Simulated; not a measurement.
Write a Python script for the DFT code, driven from Python that makes a single point in a Gaussian basis of CH4BFGe, SMILES [F][GeH]1[BH][CH2]1. Use: LC-wPBE, def2-SVPD basis, multiplicity 1.

```xyz
8

F    -2.3292   -0.2577    0.3273
Ge   -0.9460    0.2489   -0.5839
B     0.6138    0.4238    0.8261
C     0.6706   -0.7062   -0.2290
H    -0.9369    1.5941   -1.3632
H     1.1579    0.9693    1.7609
H     1.4108   -0.6259   -0.9976
H     0.4512   -1.7033    0.2037
```

The script, `energy_ch4bfge.py`:
```python
"""Single point of CH4BFGe in a Gaussian basis."""

from pathlib import Path
import warnings

import dft as az

warnings.simplefilter("ignore", az.DeckWarning)

system = (
    az.Crystal.molecule()
    .atom("F", (-2.3292, -0.2577, 0.3273))
    .atom("Ge", (-0.946, 0.2489, -0.5839))
    .atom("B", (0.6138, 0.4238, 0.8261))
    .atom("C", (0.6706, -0.7062, -0.229))
    .atom("H", (-0.9369, 1.5941, -1.3632))
    .atom("H", (1.1579, 0.9693, 1.7609))
    .atom("H", (1.4108, -0.6259, -0.9976))
    .atom("H", (0.4512, -1.7033, 0.2037))
)

model = (
    system.calculation()
    .basis(gaussian="def2-SVPD")
    .functional("lc_wpbe")
    .orbitals()
)
out = model.run(runs_dir="out")
report = out.report

for key in ("converged", "free_energy_ev", "reference_energy_ev", "n_frozen", "n_occupied", "n_virtual"):
    print(f"{key:22s} {report[key]}")

lines = Path(report["orbitals_path"]).read_text().splitlines()
field_of = lambda key: [line.split("=")[1].strip() for line in lines if line.startswith(key)]
orbitals = [(27.211386 * float(e), s, float(n)) for e, s, n in zip(field_of("Ene="), field_of("Spin="), field_of("Occup="))]
homo = max(e for e, _, n in orbitals if n > 0.5)
lumo = min(e for e, _, n in orbitals if n < 0.5)
print(f"HOMO {homo:.3f} eV, LUMO {lumo:.3f} eV, gap {lumo - homo:.3f} eV")
```

```console
$ python energy_ch4bfge.py
converged              True
free_energy_ev         -60990.86595774535
reference_energy_ev    -60990.86595774535
n_frozen               0
n_occupied             [28, 28]
n_virtual              [105, 105]
HOMO -8.110 eV, LUMO 0.206 eV, gap 8.316 eV
```

Total energies depend on the basis set; only differences at equal settings carry meaning. The geometry is a force-field or estimated start, not a minimum of this method, and the basis set is short of its limit. Levels such as HOMO and LUMO are orbital energies: with these approximate functionals they aren't the ionisation energy and electron affinity, and their gap isn't the fundamental gap. It ran for 4.4 s on 1 thread of Arm Neoverse V2, on a shared host, peak memory 0.3 GiB.

(Lines on the test bed's own set-up are left out of the output.)
